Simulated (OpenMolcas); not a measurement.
# Os⁶⁺ with 4 ligands (fluoride): CASSCF and CASPT2 levels and susceptibility, part 2 of 2

Aim: the ligand-field states of Os⁶⁺ in this surrounding, its lowest levels with spin-orbit coupling and its magnetic susceptibility.

OpenMolcas 26.06; ANO-RCC-VTZP, DKH2, active space 2 electrons in 5 orbitals (5d), orbitals: per spin and parity. Surroundings: 4 ligands (fluoride) in square coordination (D4h) at 1.73 Å. Ligand basis ANO-RCC-VDZP. The steps go on from the part before.

### Step 6. CASPT2: IPEA 0.25, imaginary shift 0.1 (closed shells correlated: 5s 5p of the metal, with ligand shells; the Frozen line counts the rest)

The input, a.inp:

```
>>> COPY JOB001 $Project.JobIph
&CASPT2
Multistate=10 1 2 3 4 5 6 7 8 9 10
NoMult
Frozen=16 18
IPEA=0.25
Imaginary=0.1
MaxIter=60
WThr=0.0 0.3 0.05
PrWF=0.5
NoMix
>>> COPY JOB002 $Project.JobIph
&CASPT2
Multistate=15 1 2 3 4 5 6 7 8 9 10 11 12 13 14 15
NoMult
Frozen=16 18
IPEA=0.25
Imaginary=0.1
MaxIter=60
WThr=0.0 0.3 0.05
PrWF=0.5
NoMix
```

Command:

```console
OMP_NUM_THREADS=1 MOLCAS_MEM=2457 MOLCAS_PROJECT=a pymolcas a.inp > a.log
```

Standard output (excerpt; [...] marks lines left out):

```text
[...]
      Active orbitals                            5   0
[...]
      E2 (Variational):          -1.4669744560
      Total energy:          -17636.1221350753
[...]
::    CASPT2 Root  1     Total energy: -17636.12213508
::    CASPT2 Root  2     Total energy: -17636.12213511
[...]
::    CASPT2 Root 12     Total energy: -17635.72411337
::    CASPT2 Root 13     Total energy: -17635.72411334
::    CASPT2 Root 14     Total energy: -17635.67824654
::    CASPT2 Root 15     Total energy: -17635.41271599
```

Time for this run: 97 s (1 thread of Arm Neoverse V1, shared host).

SS-CASPT2: lowest energy less the reference's lowest, -1.5103 hartree; reference weights 0.668 to 0.709.

Spin-free states:

```
  state  degeneracy  E (cm-1)
singlet           1         0
     3E           2      9500
triplet           1     14237
     1E           2     14395
singlet           1     18442
singlet           1     29860
triplet           1     30477
singlet           1     30936
singlet           1     35773
triplet           2     40041
singlet           2     44023
singlet           1     57055
triplet           1     67455
singlet           1     70326
triplet           2     93349
singlet           2     96856
triplet           1    104052
singlet           1    106922
singlet           1    165199
```

With spin-orbit coupling:

| E (cm-1) | Degeneracy | Label | 2S+1 | g |
| --- | --- | --- | --- | --- |
| 0 | 1 |  | 1 |  |
| 10050 | 1 |  | 3 |  |
| 10280 | 2 |  | 3 | 0.00 0.00 0.64 |
| 10630 | 1 |  | 3 |  |
| 10690 | 1 |  | 3 |  |
| 11270 | 1 |  | 3 |  |
| 14240 | 2 |  | 1 | 0.00 0.00 0.83 |
| 17360 | 1 |  | 3 |  |
| 18240 | 2 |  | 3 | 0.00 0.00 1.09 |
| 20780 | 1 |  | 1 |  |
| 31930 | 1 |  | 1 |  |
| 32300 | 1 |  | 3 |  |
| 32790 | 2 | E | 3 | 0.00 0.00 3.64 |
| 33030 | 1 |  | 1 |  |
| 38330 | 1 |  | 1 |  |
| 41200 | 1 |  | 3 |  |
| 41310 | 1 |  | 3 |  |
| 42130 | 2 |  | 3 | 0.00 0.00 1.00 |
| 43270 | 1 |  | 3 |  |
| 43550 | 1 |  | 3 |  |
| 46530 | 2 |  | 1 | 0.00 0.00 1.14 |
| 59990 | 1 |  | 1 |  |
| 69440 | 2 |  | 3 | 0.00 0.00 4.18 |
| 69470 | 1 |  | 3 |  |

Powder χT (cm³ K/mol): 0.00 at 2 K, 0.00 at 5 K, 0.00 at 10 K, 0.00 at 20 K, 0.00 at 50 K, 0.01 at 100 K, 0.01 at 150 K, 0.01 at 200 K, 0.01 at 250 K, 0.02 at 300 K.

### Step 7. CASPT2: IPEA 0.5, imaginary shift 0.1 (closed shells correlated: 5s 5p of the metal, with ligand shells; the Frozen line counts the rest)

a.inp: that of step 6 with these lines changed.

```diff
@@ -5,3 +5,3 @@
 Frozen=16 18
-IPEA=0.25
+IPEA=0.5
 Imaginary=0.1
@@ -16,3 +16,3 @@
 Frozen=16 18
-IPEA=0.25
+IPEA=0.5
 Imaginary=0.1
```

Standard output (excerpt; [...] marks lines left out):

```text
[...]
      Active orbitals                            5   0
[...]
      E2 (Variational):          -1.4525740894
      Total energy:          -17636.1077347088
[...]
::    CASPT2 Root  1     Total energy: -17636.10773471
::    CASPT2 Root  2     Total energy: -17636.10773476
[...]
::    CASPT2 Root 12     Total energy: -17635.70649920
::    CASPT2 Root 13     Total energy: -17635.70649915
::    CASPT2 Root 14     Total energy: -17635.65926098
::    CASPT2 Root 15     Total energy: -17635.40895102
```

Time for this run: 97 s (1 thread of Arm Neoverse V1, shared host).

SS-CASPT2: lowest energy less the reference's lowest, -1.5058 hartree; reference weights 0.678 to 0.720.

Spin-free states:

| state | degeneracy | E (cm-1) |
| --- | --- | --- |
| singlet | 1 | 0 |
| 3E | 2 | 11677 |
| 1E | 2 | 16363 |
| triplet | 1 | 16449 |
| singlet | 1 | 22564 |
| triplet | 1 | 33760 |
| singlet | 1 | 34459 |
| singlet | 1 | 35554 |
| singlet | 1 | 41215 |
| triplet | 2 | 43311 |
| singlet | 2 | 47060 |
| singlet | 1 | 58438 |
| triplet | 1 | 69478 |
| singlet | 1 | 72666 |
| triplet | 2 | 96357 |
| singlet | 2 | 99738 |
| triplet | 1 | 107369 |
| singlet | 1 | 110106 |
| singlet | 1 | 165043 |

With spin-orbit coupling:

```json
{"E (cm-1)": "0", "Degeneracy": "1", "Label": "", "2S+1": "1", "g": ""}
{"E (cm-1)": "11860", "Degeneracy": "1", "Label": "", "2S+1": "3", "g": ""}
{"E (cm-1)": "12110", "Degeneracy": "2", "Label": "", "2S+1": "3", "g": "0.00 0.00 0.64"}
{"E (cm-1)": "12260", "Degeneracy": "1", "Label": "", "2S+1": "3", "g": ""}
{"E (cm-1)": "12520", "Degeneracy": "1", "Label": "", "2S+1": "3", "g": ""}
{"E (cm-1)": "13370", "Degeneracy": "1", "Label": "", "2S+1": "3", "g": ""}
{"E (cm-1)": "15970", "Degeneracy": "2", "Label": "", "2S+1": "1", "g": "0.00 0.00 0.73"}
{"E (cm-1)": "19230", "Degeneracy": "1", "Label": "", "2S+1": "3", "g": ""}
{"E (cm-1)": "20020", "Degeneracy": "2", "Label": "", "2S+1": "3", "g": "0.00 0.00 1.22"}
{"E (cm-1)": "24220", "Degeneracy": "1", "Label": "", "2S+1": "1", "g": ""}
{"E (cm-1)": "35300", "Degeneracy": "1", "Label": "", "2S+1": "3", "g": ""}
{"E (cm-1)": "35650", "Degeneracy": "2", "Label": "E", "2S+1": "3", "g": "0.00 0.00 3.65"}
{"E (cm-1)": "36140", "Degeneracy": "1", "Label": "", "2S+1": "1", "g": ""}
{"E (cm-1)": "37090", "Degeneracy": "1", "Label": "", "2S+1": "1", "g": ""}
{"E (cm-1)": "42870", "Degeneracy": "1", "Label": "", "2S+1": "1", "g": ""}
{"E (cm-1)": "44210", "Degeneracy": "1", "Label": "", "2S+1": "3", "g": ""}
{"E (cm-1)": "44260", "Degeneracy": "1", "Label": "", "2S+1": "3", "g": ""}
{"E (cm-1)": "45020", "Degeneracy": "2", "Label": "", "2S+1": "3", "g": "0.00 0.00 0.99"}
{"E (cm-1)": "46380", "Degeneracy": "1", "Label": "", "2S+1": "3", "g": ""}
{"E (cm-1)": "46460", "Degeneracy": "1", "Label": "", "2S+1": "3", "g": ""}
{"E (cm-1)": "49220", "Degeneracy": "2", "Label": "", "2S+1": "1", "g": "0.00 0.00 1.15"}
{"E (cm-1)": "61190", "Degeneracy": "1", "Label": "", "2S+1": "1", "g": ""}
{"E (cm-1)": "71120", "Degeneracy": "2", "Label": "", "2S+1": "3", "g": "0.00 0.00 4.18"}
{"E (cm-1)": "71160", "Degeneracy": "1", "Label": "", "2S+1": "3", "g": ""}
```

Powder χT (cm³ K/mol): 0.00 at 2 K, 0.00 at 5 K, 0.00 at 10 K, 0.00 at 20 K, 0.00 at 50 K, 0.00 at 100 K, 0.01 at 150 K, 0.01 at 200 K, 0.01 at 250 K, 0.01 at 300 K.

### Step 8. The methods side by side

A. CASSCF
B. SS-CASPT2, IPEA 0.25, imaginary shift 0.1 (closed shells correlated: 5s 5p of the metal, with ligand shells; the Frozen line counts the rest)
C. SS-CASPT2, IPEA 0.5, imaginary shift 0.1 (closed shells correlated: 5s 5p of the metal, with ligand shells; the Frozen line counts the rest)

```csv
method,ground state,first state of that spin (cm-1),first gap with spin-orbit (cm-1),χT at 300 K
A,3E,triplet 5504,3742.1,0.04
B,singlet,1E 14400,10046.8,0.02
C,singlet,1E 16360,11863.5,0.01
```

### Step 9. Summary of results

What follows sums up all 2 parts.

```
                                            quantity                                                                                                                                          value
                                              method  SS-CASPT2, IPEA 0.25, imaginary shift 0.1 (closed shells correlated: 5s 5p of the metal, with ligand shells; the Frozen line counts the rest)
                              spin-free ground state                                                                                                            singlet, 1-fold in its orbital part
first state of the same spin within the active space                                                                                                                               1E at 14400 cm⁻¹
                                        lowest level                                                                                                                                         1-fold
                                          next level                                                                                                                                   10046.8 cm⁻¹
                                         χT at 300 K                                                                                                                                 0.02 cm³ K/mol
                           effective moment at 300 K                                                                                                                                        0.37 μB
```

Cost by method:

```
                                              method  time of its own steps  time with the reference
                                           A. CASSCF                   42 s                     42 s
B. SS-CASPT2, IPEA 0.25, imaginary shift 0.1, +5s 5p                   97 s                  2.3 min
 C. SS-CASPT2, IPEA 0.5, imaginary shift 0.1, +5s 5p                   97 s                  2.3 min
```

Times are of one thread on a shared host.

What this shows: The spin-free ground state (singlet) is 1-fold and has less than the highest spin computed. The bonds are covalent and no ligand orbital is active, so the numbers are rough.
